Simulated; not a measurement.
# S: one candidate structure, part 2 of 3

Aim: relax S from this start, black phosphorus type (Cmce, No. 64), and see where it ends.

DFT r2SCAN, scalar-relativistic, plane waves, PAW.

## Step 4: Full relaxation (candidate A)

File input.yaml:

```yaml
crystal:
  lattice:
    - [1.8540301339, -6.8206300141, 0.0]
    - [1.8540301339, 6.8206300141, 0.0]
    - [0.0, 0.0, 4.6685609153]
  atoms:
    - { symbol: S, position: [0.1326856538, 0.8673143462, 0.8521129874] }
    - { symbol: S, position: [0.6326856538, 0.3673143462, 0.6478870126] }
    - { symbol: S, position: [0.8673143462, 0.1326856538, 0.1478870126] }
    - { symbol: S, position: [0.3673143462, 0.6326856538, 0.3521129874] }
basis:
  ecutwfc: 500
kpoints:
  mp_grid: { grid: [10, 10, 8] }
hamiltonian:
  xc: r2scan
scf:
  occupations: { method: gaussian, width: 0.02 }
output:
  forces: true
  stress: true
  eigenvalues: true
relax:
  adjacent_minimum: "off"
  f_tol: 0.01
  max_steps: 80
  cell: { stress_tol: 0.05 }
```

Output:

```text
Warning: RAYON_NUM_THREADS=1 ignored (pool sized by the plan → 1); use --threads N
Engine: dft, aarch64-unknown-linux-gnu
Pseudopotentials: kind: paw
Pseudopotential: S, paw, valence charge 6, recommended cutoff 500 eV (meta_gga), S.paw
Functional definition: r2SCAN
  parameter k0 = 0.174
  parameter k1 = 0.065
  parameter a1 = 4.9479
  exchange = r2scan_x(k0 = k0, k1 = k1, a1 = a1)
  correlation = r2scan_c
Crystal: 4 atoms, lattice volume = 118.074 Å³
Basis set: ecut = 500 eV, 2991 PW (Γ), exchange–correlation on 216×216×144 points (64 copies of the dense FFT grid, shifted against one another)
Bands: 16, of which v1, the nominal top of the filled ones, is band 12 counted from 1 (11 counted from 0)
Symmetry: 8 space group operations
Space group: Cmce (ITA 64), of the structure as read, at distance tolerance 4.9e-5 Å
k-points: 155 of 800
Non-local potential: S, projectors of the file, l = 0: 2, l = 1: 2, l = 2: 2
PAW form: soft (Blöchl's): semilocal exchange-correlation on the pseudo side does not see the compensation charge
PAW frozen core: S, regenerated for the run's functional (the file was generated under x = pbe(κ = 0.804, μ = 0.2195149727645171), c = pbe(β = 0.06672455060314922))
PAW one-centre angular grid: S, 302 points (default); XC on 160 Gauss nodes
Initial density: superposition of atomic densities (neutral atoms: chi_scale 0, normalization atom), corrected by the library's trained network
Initial wavefunctions: pseudopotential atomic-orbital guess
Functional: x = r2scan, c = r2scan; τ floored in thin density (d = 2e-4 eV/Å³)
SCF iter   1: F=—  HF=-3621.559644 eV  |F-HF|=—  |Δ(HF+E_count)|=         —  Δρ=5.81e-3  dr2=3.42e-2  dr2_τ=4.18e-2  ethr=1.77e-3  ⟨swp⟩=6.8  Hψ=15702  notcnv=0
preconditioner: auto → none  [insulator: Δε(μ)=0.036 eV  Ē_g=9.867 eV  σ=0.020 eV  W_gap=0.78  n_scr=14 (ndim 8)  ℏωp=16.7 eV  f_vac=0.048  D(μ)=0.45/eV (n_scr^D=0)  ε∞_Penn≈3.9]
SCF iter   2: F=—  HF=-3621.555895 eV  |F-HF|=—  |Δ(HF+E_count)|=   3.75e-3  Δρ=2.32e-3  dr2=3.93e-3  dr2_τ=1.52e-4  ethr=1.42e-4  ⟨swp⟩=2.5  Hψ=5775  notcnv=0
SCF iter   3: F=—  HF=-3621.556000 eV  |F-HF|=—  |Δ(HF+E_count)|=   1.05e-4  Δρ=4.89e-4  dr2=1.73e-4  dr2_τ=5.87e-6  ethr=1.64e-5  ⟨swp⟩=2.1  Hψ=4486  notcnv=0
SCF iter   4: F=—  HF=-3621.556240 eV  |F-HF|=—  |Δ(HF+E_count)|=   2.41e-4  Δρ=2.71e-4  dr2=2.39e-4  dr2_τ=3.30e-6  ethr=7.22e-7  ⟨swp⟩=2.3  Hψ=4256  notcnv=0
SCF iter   5: F=—  HF=-3621.556186 eV  |F-HF|=—  |Δ(HF+E_count)|=   5.44e-5  Δρ=2.38e-5  dr2=4.85e-7  dr2_τ=2.74e-8  ethr=7.22e-7  ⟨swp⟩=2.0  Hψ=3720  notcnv=0
SCF iter   6: F=—  HF=-3621.556195 eV  |F-HF|=—  |Δ(HF+E_count)|=   9.31e-6  Δρ=5.05e-6  dr2=4.95e-8  dr2_τ=2.31e-9  ethr=4.17e-10  ⟨swp⟩=7.3  Hψ=13951  notcnv=0
SCF iter   7: F=-3621.556195 eV  HF=-3621.556195 eV  |F-HF|=2.11e-9  |Δ(HF+E_count)|=   1.22e-8  Δρ=1.68e-6  dr2=1.61e-9  dr2_τ=1.11e-10  ethr=2.06e-10  ⟨swp⟩=3.0  Hψ=10076  notcnv=0
SCF 1 converged in 7 iterations: F = -3621.556195 eV  dr2 = 1.61e-9
relax step   1: F+E_penalty+E_count = -3621.55619520 eV  Δ(F+E_penalty+E_count) = +0.000e0 eV  max|allowed force component| = 1.243e-1 eV/Å  Δτ_max = 0.0000 Å  P = +0.073 GPa  Ω = 118.074 Å³  (7 SCF iters, dr2 threshold 1.00e-7 eV, accepted)
Crystal: 4 atoms, lattice volume = 116.368 Å³
Basis set: ecut = 500 eV, 2939 PW (Γ), exchange–correlation on 216×216×144 points (64 copies of the dense FFT grid, shifted against one another)
Initial density: handed on by an earlier stage of this run
Initial wavefunctions: those handed on with the density
iter 1 solved again at ethr=6.72e-6 eV; its pass at ethr=3.10e-3 eV (dr2=1.61e-3 eV) is discarded
SCF iter   1: F=—  HF=-3621.555640 eV  |F-HF|=—  |Δ(HF+E_count)|=         —  Δρ=1.28e-3  dr2=1.53e-3  dr2_τ=3.41e-3  ethr=6.72e-6  ⟨swp⟩=2.6  Hψ=16971  notcnv=0
preconditioner: auto → none  [insulator: Δε(μ)=0.038 eV  Ē_g=9.836 eV  σ=0.020 eV  W_gap=0.81  n_scr=14 (ndim 8)  ℏωp=16.9 eV  f_vac=0.046  D(μ)=0.35/eV (n_scr^D=0)  ε∞_Penn≈3.9]
SCF iter   2: F=—  HF=-3621.557880 eV  |F-HF|=—  |Δ(HF+E_count)|=   2.24e-3  Δρ=6.31e-4  dr2=2.92e-4  dr2_τ=3.29e-6  ethr=6.39e-6  ⟨swp⟩=2.0  Hψ=4960  notcnv=0
SCF iter   3: F=—  HF=-3621.557927 eV  |F-HF|=—  |Δ(HF+E_count)|=   4.75e-5  Δρ=2.00e-4  dr2=1.00e-4  dr2_τ=2.30e-6  ethr=1.22e-6  ⟨swp⟩=2.0  Hψ=3720  notcnv=0
SCF iter   4: F=—  HF=-3621.557908 eV  |F-HF|=—  |Δ(HF+E_count)|=   1.88e-5  Δρ=8.32e-5  dr2=1.16e-5  dr2_τ=3.22e-7  ethr=4.17e-7  ⟨swp⟩=2.0  Hψ=3720  notcnv=0
SCF iter   5: F=—  HF=-3621.557907 eV  |F-HF|=—  |Δ(HF+E_count)|=   1.23e-6  Δρ=2.84e-5  dr2=4.18e-7  dr2_τ=1.17e-8  ethr=4.83e-8  ⟨swp⟩=2.0  Hψ=3720  notcnv=0
SCF iter   6: F=-3621.557907 eV  HF=-3621.557907 eV  |F-HF|=1.47e-8  |Δ(HF+E_count)|=   2.11e-7  Δρ=6.81e-6  dr2=2.94e-8  dr2_τ=6.54e-10  ethr=1.67e-9  ⟨swp⟩=5.4  Hψ=11198  notcnv=0
SCF 2 converged in 6 iterations: F = -3621.557907 eV  dr2 = 2.94e-8
relax step   2: F+E_penalty+E_count = -3621.55790730 eV  Δ(F+E_penalty+E_count) = -1.712e-3 eV  max|allowed force component| = 4.746e-2 eV/Å  Δτ_max = 0.0163 Å  P = +0.000 GPa  Ω = 116.368 Å³  energy of the carried Pulay correction = +1.754e-4 eV  (6 SCF iters, dr2 threshold 4.00e-7 eV, accepted)
Crystal: 4 atoms, lattice volume = 115.609 Å³
Basis set: ecut = 500 eV, 2915 PW (Γ), exchange–correlation on 216×216×144 points (64 copies of the dense FFT grid, shifted against one another)
iter 1 solved again at ethr=3.32e-6 eV; its pass at ethr=3.10e-3 eV (dr2=7.98e-4 eV) is discarded
SCF iter   1: F=—  HF=-3621.551413 eV  |F-HF|=—  |Δ(HF+E_count)|=         —  Δρ=1.18e-3  dr2=6.60e-4  dr2_τ=8.45e-3  ethr=3.32e-6  ⟨swp⟩=2.6  Hψ=17724  notcnv=0
preconditioner: auto → LDOS  [insulator: Δε(μ)=0.037 eV  Ē_g=9.823 eV  σ=0.020 eV  W_gap=0.62  n_scr=14 (ndim 8)  ℏωp=16.9 eV  f_vac=0.035  D(μ)=1.01/eV (n_scr^D=2)  ε∞_Penn≈4.0  β→1.0]
SCF iter   2: F=—  HF=-3621.560094 eV  |F-HF|=—  |Δ(HF+E_count)|=   8.68e-3  Δρ=7.35e-4  dr2=1.10e-3  dr2_τ=1.36e-5  ethr=2.75e-6  ⟨swp⟩=2.0  Hψ=4962  notcnv=0
SCF iter   3: F=—  HF=-3621.559902 eV  |F-HF|=—  |Δ(HF+E_count)|=   1.93e-4  Δρ=2.00e-4  dr2=5.90e-5  dr2_τ=2.59e-6  ethr=2.75e-6  ⟨swp⟩=2.0  Hψ=3721  notcnv=0
SCF iter   4: F=—  HF=-3621.559916 eV  |F-HF|=—  |Δ(HF+E_count)|=   1.41e-5  Δρ=3.19e-5  dr2=1.62e-6  dr2_τ=1.29e-8  ethr=2.46e-7  ⟨swp⟩=2.0  Hψ=3550  notcnv=0
SCF iter   5: F=-3621.559917 eV  HF=-3621.559917 eV  |F-HF|=2.00e-8  |Δ(HF+E_count)|=   6.35e-7  Δρ=4.74e-6  dr2=1.70e-8  dr2_τ=9.07e-10  ethr=1.67e-9  ⟨swp⟩=6.2  Hψ=12768  notcnv=0
SCF 3 converged in 5 iterations: F = -3621.559917 eV  dr2 = 1.70e-8
relax step   3: F+E_penalty+E_count = -3621.55991672 eV  Δ(F+E_penalty+E_count) = -2.009e-3 eV  max|allowed force component| = 3.415e-2 eV/Å  Δτ_max = 0.0254 Å  P = -0.122 GPa  Ω = 115.609 Å³  energy of the carried Pulay correction = +2.549e-4 eV  (5 SCF iters, dr2 threshold 4.00e-7 eV, accepted)
[... from here on, the SCF cycles and remarks between the steps are left out ...]
relax step   4: F+E_penalty+E_count = -3621.56187940 eV  Δ(F+E_penalty+E_count) = -1.963e-3 eV  max|allowed force component| = 3.232e-2 eV/Å  Δτ_max = 0.0124 Å  P = -0.281 GPa  Ω = 112.213 Å³  energy of the carried Pulay correction = +6.211e-4 eV  (5 SCF iters, dr2 threshold 1.55e-7 eV, accepted)
relax step   5: F+E_penalty+E_count = -3621.56646025 eV  Δ(F+E_penalty+E_count) = -4.581e-3 eV  max|allowed force component| = 2.458e-2 eV/Å  Δτ_max = 0.0705 Å  P = -0.216 GPa  Ω = 107.092 Å³  energy of the carried Pulay correction = +1.210e-3 eV  (7 SCF iters, dr2 threshold 4.00e-7 eV, accepted)
relax step   6: F+E_penalty+E_count = -3621.55912541 eV  Δ(F+E_penalty+E_count) = +7.335e-3 eV  max|allowed force component| = 2.553e-1 eV/Å  Δτ_max = 0.0149 Å  P = +1.194 GPa  Ω = 104.694 Å³  energy of the carried Pulay correction = +1.502e-3 eV  (6 SCF iters, dr2 threshold 4.00e-7 eV, rejected (line search))
relax step   7: F+E_penalty+E_count = -3621.56833987 eV  Δ(F+E_penalty+E_count) = -1.880e-3 eV  max|allowed force component| = 3.766e-2 eV/Å  Δτ_max = 0.0097 Å  P = +0.092 GPa  Ω = 105.758 Å³  energy of the carried Pulay correction = +1.371e-3 eV  (9 SCF iters, accepted)
relax step   8: F+E_penalty+E_count = -3621.56871837 eV  Δ(F+E_penalty+E_count) = -3.785e-4 eV  max|allowed force component| = 2.723e-2 eV/Å  Δτ_max = 0.0039 Å  P = +0.058 GPa  Ω = 105.546 Å³  energy of the carried Pulay correction = +1.397e-3 eV  (5 SCF iters, dr2 threshold 8.86e-8 eV, accepted)
relax step   9: F+E_penalty+E_count = -3621.56895652 eV  Δ(F+E_penalty+E_count) = -2.382e-4 eV  max|allowed force component| = 1.337e-2 eV/Å  Δτ_max = 0.0140 Å  P = +0.024 GPa  Ω = 106.110 Å³  energy of the carried Pulay correction = +1.328e-3 eV  (6 SCF iters, dr2 threshold 4.64e-8 eV, accepted)
relax step  10: F+E_penalty+E_count = -3621.56916727 eV  Δ(F+E_penalty+E_count) = -2.107e-4 eV  max|allowed force component| = 2.258e-3 eV/Å  Δτ_max = 0.0066 Å  P = -0.036 GPa  Ω = 105.685 Å³  energy of the carried Pulay correction = +1.380e-3 eV  (6 SCF iters, dr2 threshold 1.15e-8 eV, accepted)
relax step  11: F+E_penalty+E_count = -3621.56922880 eV  Δ(F+E_penalty+E_count) = -6.153e-5 eV  max|allowed force component| = 3.421e-3 eV/Å  Δτ_max = 0.0097 Å  P = -0.050 GPa  Ω = 105.504 Å³  energy of the carried Pulay correction = +1.402e-3 eV  (6 SCF iters, dr2 threshold 2.39e-8 eV, accepted)
relax step  12: F+E_penalty+E_count = -3621.56919603 eV  Δ(F+E_penalty+E_count) = +3.277e-5 eV  max|allowed force component| = 1.118e-2 eV/Å  Δτ_max = 0.0123 Å  P = +0.002 GPa  Ω = 104.634 Å³  energy of the carried Pulay correction = +1.509e-3 eV  (7 SCF iters, dr2 threshold 3.88e-8 eV, rejected (line search))
relax step  13: F+E_penalty+E_count = -3621.56938979 eV  Δ(F+E_penalty+E_count) = -1.610e-4 eV  max|allowed force component| = 8.933e-5 eV/Å  Δτ_max = 0.0044 Å  P = +0.005 GPa  Ω = 105.181 Å³  energy of the carried Pulay correction = +1.442e-3 eV  (9 SCF iters, accepted)
Basis set: ecut = 500 eV, 2691 PW (Γ), exchange–correlation on 200×200×128 points (64 copies of the dense FFT grid, shifted against one another)
Initial wavefunctions: pseudopotential atomic-orbital guess (no wavefunctions were taken with the density)
iter 1 solved again at ethr=3.17e-7 eV; its pass at ethr=3.10e-3 eV (dr2=7.61e-5 eV) is discarded
SCF iter   1: F=—  HF=-3621.567989 eV  |F-HF|=—  |Δ(HF+E_count)|=         —  Δρ=8.34e-5  dr2=5.07e-7  dr2_τ=3.31e-6  ethr=3.17e-7  ⟨swp⟩=3.0  Hψ=22944  notcnv=0
preconditioner: auto → Kerker (q_TF=auto, 2.133 Å⁻¹)  [metal: Δε(μ)=0.016 eV  Ē_g=9.833 eV  σ=0.020 eV  W_gap=0.40  n_scr=14 (ndim 8)  ℏωp=17.7 eV  f_vac=0.001  D(μ)=1.92/eV (n_scr^D=12)]
SCF iter   2: F=—  HF=-3621.568066 eV  |F-HF|=—  |Δ(HF+E_count)|=   7.65e-5  Δρ=4.35e-5  dr2=1.39e-7  dr2_τ=4.78e-7  ethr=2.11e-9  ⟨swp⟩=2.0  Hψ=4337  notcnv=0
SCF iter   3: F=—  HF=-3621.568068 eV  |F-HF|=—  |Δ(HF+E_count)|=   2.18e-6  Δρ=1.51e-6  dr2=9.85e-10  dr2_τ=4.12e-10  ethr=5.81e-10  ⟨swp⟩=2.0  Hψ=4339  notcnv=0
SCF iter   4: F=—  HF=-3621.568068 eV  |F-HF|=—  |Δ(HF+E_count)|=   3.39e-9  Δρ=4.28e-7  dr2=2.02e-10  dr2_τ=1.32e-11  ethr=4.11e-12  ⟨swp⟩=2.0  Hψ=4341  notcnv=0
SCF iter   5: F=-3621.568068 eV  HF=-3621.568068 eV  |F-HF|=2.73e-12  |Δ(HF+E_count)|=  9.91e-11  Δρ=1.15e-7  dr2=2.13e-11  dr2_τ=1.11e-12  ethr=1.00e-12  ⟨swp⟩=3.0  Hψ=10789  notcnv=0
SCF 14 converged in 5 iterations: F = -3621.568068 eV  dr2 = 2.13e-11
relax step  14: F+E_penalty+E_count = -3621.56806807 eV  Δ(F+E_penalty+E_count) = +1.322e-3 eV  max|allowed force component| = 2.534e-4 eV/Å  Δτ_max = 0.0000 Å  P = -0.001 GPa  Ω = 105.181 Å³  stress off target by 2.47e-2 GPa  SCF on the basis re-selected at this cell (its energy is not comparable with the rows above)  (5 SCF iters)
basis re-selected at this cell: Δ(F+E_penalty+E_count) = +1.322e-3 eV, ΔP = -0.006 GPa vs the last step (what re-selecting the basis moved, of the pressure what is left beyond the Pulay correction that the steps carried, after the strain that the cell walked since its last selection, with what the two solves' SCF thresholds leave and, on support functions, any second-order correction that the steps lacked; it is no measure of the basis error at this ecutwfc). The dense FFT grid was sized anew with the basis: this SCF ran on 50×50×32 points, the steps before it on 54×54×36, so part of this shift can come from that change (see relax.cell in the input reference). This SCF's stress stands 2.47e-2 GPa from its target on what of the cell is left free (relax.cell.stress_tol is 5.00e-2 GPa) and its largest allowed force component is 2.53e-4 eV/Å (relax.f_tol is 1.00e-2 eV/Å): within both
SCF converged after 5 iterations
Free energy (F): -3621.568068 eV
Harris-Foulkes:  -3621.568068 eV  (|F-HF|=2.73e-12)
Internal energy: -3621.567684 eV  (E = F + TS)
E sigma→0 (E₀):  -3621.567876 eV
Entropy (-TS):   -0.000384 eV (-0.096 meV/atom)
Fermi energy:    2.959336 eV
--- Per-component energies (eV) ---
  E_band       = -92.768811
  E_kinetic    = 418.870003
  E_local      = -673.167680  (includes V_loc(G=0)·N_el)
  E_nonlocal   = 115.799839
  E_hartree    = 209.794586
  E_xc         = -361.498768
  E_vxc        = -372.659496  (∫ρ·V_xc dr)
  E_paw        = -2437.543084  (= ΣΔE_a)
  E_vpaw       = -20.234482  (= ΣTr[D̂ρ^β])
  E_aug_tail   = 0.000004  (compensation charges beyond the density's cutoff)
  E_vtau       = 19.033912  (kinetic-family band-sum trace: ∫τ·v_τ [+ j·A + Jᵃ·Aᵃ] dr)
  E_ewald      = -893.383516
  E_core_change = -0.439067  (= ΣΔE_core)
  E_smearing   = -0.000384  (= −TS)
  E_closure    = 0.000000  (closes the sum)
  Σ components = -3621.568068   (vs F -3621.568068, Δ=0.00e0)
--- Forces (eV/Å), atoms counted from 1 ---
  atom   1  S      0.00000000    -0.00025344     0.00003110
  atom   2  S      0.00000000    -0.00025344    -0.00003110
  atom   3  S      0.00000000     0.00025344    -0.00003110
  atom   4  S      0.00000000     0.00025344     0.00003110
  max |Σ_I F_I| component: 0.00e0 eV/Å
--- Stress (GPa, compression-positive) ---
        0.024672       0.000000       0.000000
        0.000000      -0.007900      -0.000000
        0.000000      -0.000000      -0.018669
  P = ⅓ Tr σ = -0.0006 GPa (-0.006 kbar)
--- Band table (eV; the first three rows and the last of 155) ---
  k-point 0: bands = ["-14.0904", "-13.7749", "-6.1765", "-5.8632", "-4.0698", "-4.0491", "-2.5312", "-0.4484", "0.9338", "1.0321", "1.0630", "1.2884", "3.5062", "4.6119", "7.0920", "7.1306"]
  k-point 1: bands = ["-14.0669", "-13.7737", "-6.2331", "-5.9415", "-4.0610", "-4.0418", "-2.4621", "-0.5376", "0.7481", "0.7562", "1.4458", "1.5690", "3.5265", "4.5619", "6.9765", "7.0114"]
  k-point 2: bands = ["-14.0041", "-13.7763", "-6.3599", "-6.1326", "-4.0392", "-4.0244", "-2.2614", "-0.7886", "0.5892", "0.6071", "1.8296", "1.9335", "3.6094", "4.4245", "6.7206", "6.7460"]
  k-point 154: bands = ["-13.8450", "-13.8450", "-6.5043", "-6.5043", "-4.0043", "-4.0043", "-1.4373", "-1.4373", "0.6813", "0.6813", "2.1926", "2.1926", "3.6011", "3.6011", "6.4428", "6.4428"]
--- Relaxed structure (13 steps of the walk, 11 accepted, 1 SCFs on fresh bases) ---
  F+E_penalty+E_count = -3621.56806807 eV   max|allowed force component| = 2.534e-4 eV/Å   (the final SCF, on the basis selected at the relaxed cell)
  cell:  # Å, volume = 105.1806 Å³
    - [1.8408197079525028, -6.521047753590969, 0.0]
    - [1.8408197079525028, 6.521047753590969, 0.0]
    - [0.0, 0.0, 4.381037782329401]
  atoms:
    - { symbol: S, position: [0.1272064334673247, 0.8727935665326754, 0.86365561744438] }
    - { symbol: S, position: [0.6272064334673246, 0.3727935665326753, 0.63634438255562] }
    - { symbol: S, position: [0.8727935665326754, 0.1272064334673247, 0.13634438255561993] }
    - { symbol: S, position: [0.3727935665326753, 0.6272064334673246, 0.36365561744438013] }
```

Wall time 18 min (1 thread of an Arm CPU, shared host); peak memory 1.1 GiB.

Step by step:

| step | E - E(step 1) (eV/cell) | largest force component (eV/Å) | pressure (GPa) | volume (Å³) |
| --- | --- | --- | --- | --- |
| 1 | 0.0000 | 0.1243 | 0.07 | 118.07 |
| 2 | -0.0017 | 0.0475 | 0.00 | 116.37 |
| 3 | -0.0037 | 0.0342 | -0.12 | 115.61 |
| 4 | -0.0057 | 0.0323 | -0.28 | 112.21 |
| 5 | -0.0103 | 0.0246 | -0.22 | 107.09 |
| 6 | -0.0029 | 0.2553 | 1.19 | 104.69 |
| 7 | -0.0121 | 0.0377 | 0.09 | 105.76 |
| 8 | -0.0125 | 0.0272 | 0.06 | 105.55 |
| 9 | -0.0128 | 0.0134 | 0.02 | 106.11 |
| 10 | -0.0130 | 0.0023 | -0.04 | 105.69 |
| 11 | -0.0130 | 0.0034 | -0.05 | 105.50 |
| 12 | -0.0130 | 0.0112 | 0.00 | 104.63 |
| 13 | -0.0132 | 0.0001 | 0.01 | 105.18 |
| 14 | -0.0119 | 0.0003 | 0.00 | 105.18 |

Step 1 is the start. Step 14 repeats the geometry before it on a plane-wave basis chosen anew for that cell, so its energy need not be comparable with the rows above. The walk judges its steps with a correction for the finite basis (Pulay term) that this column leaves out, so accepted steps can climb here and lower ones be refused.

Lengths and angles in the start's conventional setting:

|  | before | after | change |
| --- | --- | --- | --- |
| a (Å) | 3.708 | 3.682 | -0.7 % |
| b (Å) | 13.641 | 13.042 | -4.4 % |
| c (Å) | 4.669 | 4.381 | -6.2 % |
| volume (Å³/atom) | 29.52 | 26.30 | -10.9 % |
| shortest distance (Å) | 2.085 | 2.093 | +0.4 % |
| space group (0.01 Å) | Cmce | Cmce | same |

The run keeps the 8 symmetry operations of the start, so it could not have lowered the symmetry.

[end of part 2 of 3]
